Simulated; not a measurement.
# Co2Hg: a trial structure relaxed, part 2 of 2

Aim: relax Co2Hg from this start, cubic Laves (C15) type (Fd-3m, No. 227), and see where it ends.

DFT PBE, scalar-relativistic, plane waves, PAW.

### 4 Relaxing cell and atoms

Contents of input.yaml:

```yaml
crystal:
  lattice:
    - [0.0, 3.4855248592, 3.4855248592]
    - [3.4855248592, 0.0, 3.4855248592]
    - [3.4855248592, 3.4855248592, 0.0]
  atoms:
    - { symbol: Co, position: [0.125, 0.125, 0.125], spin: 1.65 }
    - { symbol: Co, position: [0.625, 0.125, 0.125], spin: 1.65 }
    - { symbol: Co, position: [0.125, 0.125, 0.625], spin: 1.65 }
    - { symbol: Co, position: [0.125, 0.625, 0.125], spin: 1.65 }
    - { symbol: Hg, position: [0.5, 0.5, 0.5] }
    - { symbol: Hg, position: [0.75, 0.75, 0.75] }
basis:
  ecutwfc: 420
kpoints:
  mp_grid: { grid: [10, 10, 10] }
hamiltonian:
  xc: pbe
scf:
  occupations: { method: gaussian, width: 0.1 }
output:
  forces: true
  stress: true
  eigenvalues: true
  populations: true
magnetization:
  spin_polarized: true
relax:
  adjacent_minimum: "off"
  f_tol: 0.01
  max_steps: 80
  cell: { stress_tol: 0.05 }
```

Launch:

```bash
$ dft run input.yaml --threads 1 --pin off --max-ram 2560MiB --backend cpu --events-out ev --progress --plain --runs-dir out
```

The log of the run:

```text
Warning: RAYON_NUM_THREADS=1 ignored (pool sized by the plan → 1); use --threads N
Engine: dft, aarch64-unknown-linux-gnu
Pseudopotentials: kind: paw
Pseudopotential: Co, paw, valence charge 17, recommended cutoff 420 eV (normal), Co.paw
Pseudopotential: Hg, paw, valence charge 20, recommended cutoff 420 eV (normal), Hg.paw
Functional definition: PBE
  parameter kappa = 0.804
  parameter beta = 0.06672455060314922
  exchange = pbe_x(kappa = kappa, mu = beta*pi^2/3)
  correlation = pbe_c(beta = beta)
Crystal: 6 atoms, lattice volume = 84.690 Å³
Basis set: ecut = 420 eV, 1639 PW (Γ), exchange–correlation on 72×72×72 points (8 copies of the dense FFT grid, shifted against one another)
Bands: 69, of which v1, the nominal top of the filled ones, is band 54 counted from 1 (53 counted from 0)
Symmetry: 48 space group operations
Space group: Fd-3m (ITA 227), of the structure as read, at distance tolerance 4.4e-5 Å
Magnetic group: BNS 227.128 (UNI 1630), of the structure as read, at distance tolerance 4.4e-5 Å
k-points: 47 of 1000
Non-local potential: Co, projectors of the file, l = 0: 3, l = 1: 2, l = 2: 3, l = 3: 1
Non-local potential: Hg, projectors of the file, l = 0: 3, l = 1: 2, l = 2: 2, l = 3: 1
PAW form: soft (Blöchl's): semilocal exchange-correlation on the pseudo side does not see the compensation charge
PAW one-centre angular grid: Co, 590 points (default); XC on 64 Gauss nodes
PAW one-centre angular grid: Hg, 590 points (default); XC on 64 Gauss nodes
Initial density: superposition of atomic densities (chi_scale 0.1, normalization cell)
Starting moments: Σ|m| = 6.6 μB on 4 of 6 sites
Initial wavefunctions: pseudopotential atomic-orbital guess
Functional: x = pbe(κ = 0.804, μ = 0.2195149727645171), c = pbe(β = 0.06672455060314922)
SCF iter   1: F=—  HF=-48126.738595 eV  |F-HF|=—  |Δ(HF+E_count)|=         —  Δρ=4.67e-2 (↑4.41e-2 ↓4.67e-2)  dr2=1.00e1  dr2_m=6.49e-1  M=6.743 μB ∫|m|=7.006 μB  β_m=0.30  ethr=3.10e-3  ⟨swp⟩=5.4  Hψ=20112  notcnv=0  defer=154
Mixer restart at iter 1: flushing history
preconditioner: auto → Kerker (q_TF=auto, 2.841 Å⁻¹)  [metal: Δε(μ)=0.002 eV  Ē_g=8.807 eV  σ=0.100 eV  W_gap=0.01  n_scr=26 (ndim 8)  ℏωp=31.3 eV  f_vac=0.000  D(μ)=9.61/eV (n_scr^D=136)]
spin=Collinear: Kerker preconditioning applied to the charge; magnetization (m = ρ↑ − ρ↓) channel mixes plain (no charge-response kernel on spin).
SCF iter   2: F=—  HF=-48128.030065 eV  |F-HF|=—  |Δ(HF+E_count)|=    1.29e0  Δρ=3.67e-2 (↑3.67e-2 ↓3.22e-2)  dr2=7.02e0  dr2_m=3.46e-1  M=6.703 μB ∫|m|=7.021 μB  β_m=0.65  ethr=3.10e-3  ⟨swp⟩=2.0  Hψ=8129  notcnv=0  defer=641
SCF iter   3: F=—  HF=-48129.396019 eV  |F-HF|=—  |Δ(HF+E_count)|=    1.37e0  Δρ=1.81e-2 (↑1.81e-2 ↓1.46e-2)  dr2=7.28e-1  dr2_m=1.06e-2  M=6.438 μB ∫|m|=7.027 μB  β_m=0.67  ethr=3.10e-3  ⟨swp⟩=3.0  Hψ=10513  notcnv=0  defer=639
SCF iter   4: F=—  HF=-48129.213063 eV  |F-HF|=—  |Δ(HF+E_count)|=   1.83e-1  Δρ=9.81e-3 (↑8.31e-3 ↓9.81e-3)  dr2=4.51e-1  dr2_m=2.05e-3  M=6.395 μB ∫|m|=7.025 μB  β_m=0.64  ethr=6.74e-4  ⟨swp⟩=2.2  Hψ=11449  notcnv=0  defer=640
SCF iter   5: F=—  HF=-48129.072628 eV  |F-HF|=—  |Δ(HF+E_count)|=   1.40e-1  Δρ=1.14e-2 (↑7.96e-3 ↓1.14e-2)  dr2=1.64e-1  dr2_m=3.07e-3  M=6.474 μB ∫|m|=7.120 μB  β_m=0.82  ethr=4.18e-4  ⟨swp⟩=2.0  Hψ=9146  notcnv=0  defer=638
SCF iter   6: F=—  HF=-48129.136880 eV  |F-HF|=—  |Δ(HF+E_count)|=         —  Δρ=9.59e-3 (↑3.68e-3 ↓9.59e-3)  dr2=8.70e-2  dr2_m=7.57e-3  M=6.612 μB ∫|m|=7.259 μB  β_m=0.82  ethr=1.52e-4  ⟨swp⟩=2.2  Hψ=8183  notcnv=0  defer=637
Mixer restart at iter 6: flushing history
SCF iter   7: F=—  HF=-48129.160220 eV  |F-HF|=—  |Δ(HF+E_count)|=   2.33e-2  Δρ=7.30e-3 (↑7.30e-3 ↓5.67e-3)  dr2=6.02e-2  dr2_m=5.56e-4  M=6.585 μB ∫|m|=7.245 μB  β_m=0.64  ethr=8.05e-5  ⟨swp⟩=2.0  Hψ=12144  notcnv=0  defer=640
SCF iter   8: F=—  HF=-48129.135917 eV  |F-HF|=—  |Δ(HF+E_count)|=   2.43e-2  Δρ=1.27e-3 (↑1.27e-3 ↓8.76e-4)  dr2=5.42e-4  dr2_m=5.96e-4  M=6.614 μB ∫|m|=7.272 μB  β_m=0.80  ethr=5.58e-5  ⟨swp⟩=2.0  Hψ=9970  notcnv=0  defer=634
SCF iter   9: F=—  HF=-48129.135816 eV  |F-HF|=—  |Δ(HF+E_count)|=   1.01e-4  Δρ=6.73e-4 (↑6.73e-4 ↓5.65e-4)  dr2=5.51e-4  dr2_m=4.00e-6  M=6.612 μB ∫|m|=7.273 μB  β_m=0.90  ethr=5.01e-7  ⟨swp⟩=2.0  Hψ=11375  notcnv=0  defer=634
SCF iter  10: F=—  HF=-48129.135764 eV  |F-HF|=—  |Δ(HF+E_count)|=   5.25e-5  Δρ=2.93e-4 (↑2.63e-4 ↓2.93e-4)  dr2=1.33e-4  dr2_m=5.73e-7  M=6.611 μB ∫|m|=7.273 μB  β_m=0.92  ethr=5.01e-7  ⟨swp⟩=2.0  Hψ=8047  notcnv=0  defer=634
SCF iter  11: F=—  HF=-48129.135737 eV  |F-HF|=—  |Δ(HF+E_count)|=   2.65e-5  Δρ=5.12e-5 (↑3.03e-5 ↓5.12e-5)  dr2=8.28e-7  dr2_m=1.11e-6  M=6.612 μB ∫|m|=7.274 μB  β_m=0.96  ethr=1.23e-7  ⟨swp⟩=2.0  Hψ=8141  notcnv=0  defer=634
SCF iter  12: F=—  HF=-48129.135740 eV  |F-HF|=—  |Δ(HF+E_count)|=   2.50e-6  Δρ=6.32e-6 (↑4.43e-6 ↓6.32e-6)  dr2=4.33e-8  dr2_m=2.61e-9  M=6.613 μB ∫|m|=7.274 μB  β_m=0.95  ethr=7.67e-10  ⟨swp⟩=2.1  Hψ=11336  notcnv=0  defer=634
SCF iter  13: F=—  HF=-48129.135740 eV  |F-HF|=—  |Δ(HF+E_count)|=   5.57e-9  Δρ=1.08e-5 (↑2.58e-6 ↓1.08e-5)  dr2=1.11e-7  dr2_m=1.62e-8  M=6.613 μB ∫|m|=7.275 μB  β_m=0.97  ethr=4.01e-11  ⟨swp⟩=2.0  Hψ=11324  notcnv=0  defer=634
SCF iter  14: F=-48129.135740 eV  HF=-48129.135740 eV  |F-HF|=1.07e-8  |Δ(HF+E_count)|=   1.01e-8  Δρ=3.83e-6 (↑9.07e-7 ↓3.83e-6)  dr2=1.34e-8  dr2_m=1.99e-9  M=6.613 μB ∫|m|=7.275 μB  ethr=4.01e-11  ⟨swp⟩=8.4  Hψ=27001  notcnv=0
SCF 1 converged in 14 iterations: F = -48129.135740 eV  dr2 = 1.34e-8
relax step   1: F+E_penalty+E_count = -48129.13573994 eV  Δ(F+E_penalty+E_count) = +0.000e0 eV  max|allowed force component| = 2.602e-18 eV/Å  Δτ_max = 0.0000 Å  P = +2.332 GPa  Ω = 84.690 Å³  (14 SCF iters, dr2 threshold 1.00e-7 eV, accepted)
[... 17 lines left out ...]
relax step   2: F+E_penalty+E_count = -48129.14526911 eV  Δ(F+E_penalty+E_count) = -9.529e-3 eV  max|allowed force component| = 1.125e-17 eV/Å  Δτ_max = 0.0000 Å  P = +0.283 GPa  Ω = 85.992 Å³  energy of the carried Pulay correction = -9.562e-4 eV  (8 SCF iters, dr2 threshold 6.00e-7 eV, accepted)
[... 13 lines left out ...]
relax step   3: F+E_penalty+E_count = -48129.14530306 eV  Δ(F+E_penalty+E_count) = -3.395e-5 eV  max|allowed force component| = 1.002e-17 eV/Å  Δτ_max = 0.0000 Å  P = +0.010 GPa  Ω = 86.175 Å³  energy of the carried Pulay correction = -1.089e-3 eV  (8 SCF iters, dr2 threshold 2.00e-7 eV, accepted)
[... 15 lines left out ...]
relax step   4: F+E_penalty+E_count = -48129.14643608 eV  Δ(F+E_penalty+E_count) = -1.133e-3 eV  max|allowed force component| = 1.118e-17 eV/Å  Δτ_max = 0.0000 Å  P = +0.022 GPa  Ω = 86.175 Å³  stress off target by 2.22e-2 GPa  SCF on the basis re-selected at this cell (its energy is not comparable with the rows above)  (10 SCF iters)
basis re-selected at this cell: Δ(F+E_penalty+E_count) = -1.133e-3 eV, ΔP = +0.012 GPa vs the last step (what re-selecting the basis moved, of the pressure what is left beyond the Pulay correction that the steps carried, after the strain that the cell walked since its last selection, with what the two solves' SCF thresholds leave and, on support functions, any second-order correction that the steps lacked; it is no measure of the basis error at this ecutwfc). This SCF's stress stands 2.22e-2 GPa from its target on what of the cell is left free (relax.cell.stress_tol is 5.00e-2 GPa) and its largest allowed force component is 1.12e-17 eV/Å (relax.f_tol is 1.00e-2 eV/Å): within both
SCF converged after 10 iterations
Magnetization: 6.7027 μB (57.3514 up, 50.6486 down)
Absolute magnetization: 7.3770 μB (∫|ρ↑−ρ↓|, with the PAW one-centre terms)
Spin contamination: 0.1820 ħ² per cell (⟨S²⟩ above its minimum at these occupations)
Per-site moments (μB) at R_I (Å): [(1.742363002305313, 1.0225690043853053), (1.7423630023053123, 1.0225690043853053), (1.7423630023053134, 1.0225690043853053), (1.7423630023053125, 1.0225690043853053), (-0.02206178756943347, 1.1990684434189478), (-0.022061787569433538, 1.1990684434189471)]
Free energy (F): -48129.146436 eV
Harris-Foulkes:  -48129.146436 eV  (|F-HF|=0.00e0)
Internal energy: -48129.105577 eV  (E = F + TS)
E sigma→0 (E₀):  -48129.126007 eV
Entropy (-TS):   -0.040859 eV (-6.810 meV/atom)
Fermi energy:    18.093743 eV
--- Per-component energies (eV) ---
  E_band       = -1684.172286
  E_kinetic    = 3013.923105
  E_local      = -16492.150967  (includes V_loc(G=0)·N_el)
  E_nonlocal   = 1975.263340
  E_hartree    = 7003.483526
  E_xc         = -1073.723431
  E_vxc        = -1341.290078  (∫ρ·V_xc dr)
  E_paw        = -25955.808505  (= ΣΔE_a)
  E_vpaw       = -2846.886846  (= ΣTr[D̂ρ^β])
  E_aug_tail   = 0.002221  (compensation charges beyond the density's cutoff)
  E_ewald      = -16600.094865
  E_smearing   = -0.040859  (= −TS)
  E_closure    = 0.000000  (closes the sum)
  Σ components = -48129.146436   (vs F -48129.146436, Δ=0.00e0)
--- Forces (eV/Å), atoms counted from 1 ---
  atom   1  Co     0.00000000    -0.00000000     0.00000000
  atom   2  Co     0.00000000    -0.00000000     0.00000000
  atom   3  Co     0.00000000    -0.00000000     0.00000000
  atom   4  Co     0.00000000    -0.00000000    -0.00000000
  atom   5  Hg     0.00000000    -0.00000000     0.00000000
  atom   6  Hg    -0.00000000     0.00000000    -0.00000000
  max |Σ_I F_I| component: 9.25e-18 eV/Å
--- Stress (GPa, compression-positive) ---
        0.022220       0.000000       0.000000
        0.000000       0.022220       0.000000
        0.000000       0.000000       0.022220
  P = ⅓ Tr σ = 0.0222 GPa (0.222 kbar)
--- Band table (eV; the first three rows and the last of 94) ---
  k-point 0 ↑: bands = ["-97.2054", "-97.2033", "-78.0177", "-77.9798", "-77.9798", "-77.9798", "-45.6583", "-45.6583", "-45.6583", "-45.6355", "-45.6355", "-45.6355", "-41.6442", "-41.4264", "-41.4264", "-41.4264", "-41.2048", "-41.2048", "-41.1723", "-41.1723", "-41.1723", "-41.1101", "-41.1101", "-41.1101", "8.2104", "10.1704", "10.1704", "10.1779", "10.1779", "10.1779", "10.9922", "10.9922", "10.9922", "11.3144", "11.3144", "12.6880", "13.9674", "13.9674", "13.9674", "14.7002", "14.7002", "14.7002", "14.8959", "14.8959", "16.3180", "16.3180", "16.3180", "16.3186", "16.3186", "16.3186", "16.5157", "16.5157", "17.3930", "17.5308", "17.5308", "17.5308", "19.5124", "19.5124", "19.5124", "20.8164", "20.9802", "22.4653", "22.4653", "22.4653", "24.2698", "24.2698", "25.0555", "25.0555", "25.0555"]
[... 3 lines left out ...]
--- Relaxed structure (3 steps of the walk, 3 accepted, 1 SCFs on fresh bases) ---
  F+E_penalty+E_count = -48129.14643608 eV   max|allowed force component| = 1.118e-17 eV/Å   (the final SCF, on the basis selected at the relaxed cell)
  cell:  # Å, volume = 86.1749 Å³
    - [1.910764512335846e-34, 3.505772010821944, 3.505772010821944]
    - [3.505772010821944, 5.095372032895589e-35, 3.505772010821944]
    - [3.505772010821944, 3.505772010821944, 1.2738430082238974e-35]
  atoms:
    - { symbol: Co, position: [0.125, 0.125, 0.125] }
    - { symbol: Co, position: [0.625, 0.125, 0.125] }
    - { symbol: Co, position: [0.125, 0.125, 0.625] }
    - { symbol: Co, position: [0.125, 0.625, 0.125] }
    - { symbol: Hg, position: [0.5, 0.5, 0.5] }
    - { symbol: Hg, position: [0.7500000000000001, 0.7500000000000001, 0.7500000000000001] }
--- Löwdin populations: 6 sites ---
  site symbol       q [e]    m [muB]
     0     Co     16.9487     1.7383
     1     Co     16.9487     1.7383
     2     Co     16.9487     1.7383
     3     Co     16.9487     1.7383
     4     Hg     19.2612     0.0518
     5     Hg     19.2612     0.0518
  spilling = 0.015582 (of n_electrons = 108.000000)
```

It took 3.8 min on 1 thread of Arm Neoverse V1, shared host; peak memory 0.69 GiB.

Step by step:

| step | E - E(step 1) (eV/cell) | largest force component (eV/Å) | pressure (GPa) | volume (Å³) |
| --- | --- | --- | --- | --- |
| 1 | 0.0000 | 0.0000 | 2.33 | 84.69 |
| 2 | -0.0095 | 0.0000 | 0.28 | 85.99 |
| 3 | -0.0096 | 0.0000 | 0.01 | 86.17 |
| 4 | -0.0107 | 0.0000 | 0.02 | 86.17 |

Step 1 is the start. Step 4 repeats the geometry before it on a plane-wave basis chosen anew for that cell, so its energy need not be comparable with the rows above.

Lengths and angles in the start's conventional setting:

|  | before | after | change |
| --- | --- | --- | --- |
| a (Å) | 6.971 | 7.012 | +0.6 % |
| b (Å) | 6.971 | 7.012 | +0.6 % |
| c (Å) | 6.971 | 7.012 | +0.6 % |
| volume (Å³/atom) | 14.12 | 14.36 | +1.8 % |
| shortest distance (Å) | 2.465 | 2.479 | +0.6 % |
| space group (0.01 Å) | Fd-3m | Fd-3m | same |

The run keeps the 48 symmetry operations of the start, so it could not have lowered the symmetry.

Per atom:

```csv
atom,moment in the atom's sphere (μB),Löwdin electrons
Co1,1.74,16.95
Co2,1.74,16.95
Co3,1.74,16.95
Co4,1.74,16.95
Hg5,-0.02,19.26
Hg6,-0.02,19.26
```

The Löwdin counts miss 1.68 of the 108 electrons, which the atomic orbitals do not span, so they are no charges.

### 5 Results

What follows sums up all 2 parts. Changes of volume or cell count from the first structure of part 1.

Formation energies count from the elements, computed with the same settings in runs not shown here.

```
                          quantity                                                                      value
               cell (conventional)  a = 7.012 Å, b = 7.012 Å, c = 7.012 Å, α = 90.00°, β = 90.00°, γ = 90.00°
                       space group                                                            Fd-3m (No. 227)
                            volume                                                              14.36 Å³/atom
                   gap on the mesh                                                               none (metal)
formation energy from the elements                                                             +0.394 eV/atom
                    largest moment                                                                    1.74 μB
```

In words: The space group stayed Fd-3m, and from the first guess the volume went from 15.18 to 14.36 Å³/atom. The formation energy of +0.39 eV/atom is positive, so the elements lie lower than this structure; another structure of the compound can lie lower. Spin-orbit coupling is left out for Hg.
